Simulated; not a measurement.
**GePH3 (triplet): inputs that go wrong at a displaced geometry (v1)**

2 inputs are run for GePH3 (triplet) as typed; the log has to tell whether the result can be used and what must change.

The runs use an electronic-structure code, Gaussian basis; the settings change from run to run.

28 further runs of the same task are left out: 13 that didn't finish, 15 set aside as unsound or not needed.

### 1 What is computed

The geometry is a PBE0/def2-TZVP stationary point (not a proven minimum) with its atoms shifted at random (size 0.040 Å). No spin-orbit coupling is included. 

5 atoms, charge 0, spin multiplicity 3.

Atoms are counted from 1 here; the program's logs count them from 0.

Bond lengths: Ge1–P2 2.313 Å, Ge1–H3 1.492 Å, P2–H4 1.380 Å, P2–H5 1.515 Å. Angles: P2–Ge1–H3 112.9°, Ge1–P2–H4 100.0°, Ge1–P2–H5 101.1°, H4–P2–H5 94.2°.

### 2 Attempt 1

Contents of in.yaml:

```yaml
crystal:
  periodic: [false, false, false]
  atoms:
    - {symbol: Ge, position_ang: [0.001249, 0.063700, 0.712298]}
    - {symbol: P, position_ang: [0.000416, -0.158210, -1.590164]}
    - {symbol: H, position_ang: [0.048380, -1.247711, 1.421693]}
    - {symbol: H, position_ang: [0.985057, 0.751278, -1.919308]}
    - {symbol: H, position_ang: [-1.136235, 0.767458, -1.970798]}
basis:
  gaussian: {orbitals: cc-pVDZ, point_charges: [{charge: 0.50, position_ang: [5.505, -0.935, 0.571]}]}
magnetization: {spin_polarized: false, initial_magnetization: 2}
correlation: {method: afqmc, electrons: outside_noble_gas}
output: {forces: true}
```

The run is started by

```console
dft run in.yaml --threads 1 --pin off --events-out ev --progress --plain --max-ram 2393MiB
```

Standard output:

```text
Error: YAML parse error: error: line 12 column 23: unknown variant `afqmc`, expected one of mp2, rpa, ccsd, ccsd_t, bccd, bccd_t, ccsdt, ccsdt_q, ccsdt_q_b, ccsdtq, fci, sc_nevpt2, fic_nevpt4_sd, fic_mrcisd_q, fic_mrcisd_q_relaxed
  --> <input>:12:23
   |
10 |   gaussian: {orbitals: cc-pVDZ, point_charges: [{charge: 0.50, position_ang: [5.505, -0…
11 | magnetization: {spin_polarized: false, initial_magnetization: 2}
12 | correlation: {method: afqmc, electrons: outside_noble_gas}
   |                       ^ unknown variant `afqmc`, expected one of mp2, rpa, ccsd, ccsd_t, bccd, bccd_t, ccsdt, ccsdt_q, ccsdt_q_b, ccsdtq, fci, sc_nevpt2, fic_nevpt4_sd, fic_mrcisd_q, fic_mrcisd_q_relaxed
13 | output: {forces: true}
   |
```

It took 0.03 s on 1 thread of AMD EPYC, shared host.

Diagnosis: The run was refused. The method's name isn't one that the program knows. Cure: name one from the list in the message.

### 3 Attempt 2

Contents of in.yaml:

```yaml
crystal:
  periodic: [false, false, false]
  atoms:
    - {symbol: Ge, position_ang: [0.001249, 0.063700, 0.712298]}
    - {symbol: P, position_ang: [0.000416, -0.158210, -1.590164]}
    - {symbol: H, position_ang: [0.048380, -1.247711, 1.421693]}
    - {symbol: H, position_ang: [0.985057, 0.751278, -1.919308]}
    - {symbol: H, position_ang: [-1.136235, 0.767458, -1.970798]}
basis:
  gaussian: {orbitals: STO-3G}
magnetization: {spin_polarized: false, initial_magnetization: 2}
correlation: {method: sc_nevpt2, electrons: outside_noble_gas, active_space: {window: {electrons: 4, orbitals: 4}, places: [1, 2]}}
scf: {omitted_lower_state_checks: [cluster_reference]}
```

Launched as before.

Standard output:

```text
Error: invalid value for `correlation.active_space`: name one of window, places and ras
```

It took 0.03 s on 1 thread of AMD EPYC, shared host.

What is wrong: The run was refused. The active space is defined twice. Cure: keep one definition.

### 4 How the runs ended

| attempt | level | ended | cause | time |
| --- | --- | --- | --- | --- |
| 1 | 'afqmc'/cc-pVDZ | refused | the method's name isn't one that the program knows | 0.03 s |
| 2 | NEVPT2(4,4)/STO-3G | refused | the active space is defined twice | 0.03 s |

2 refused.
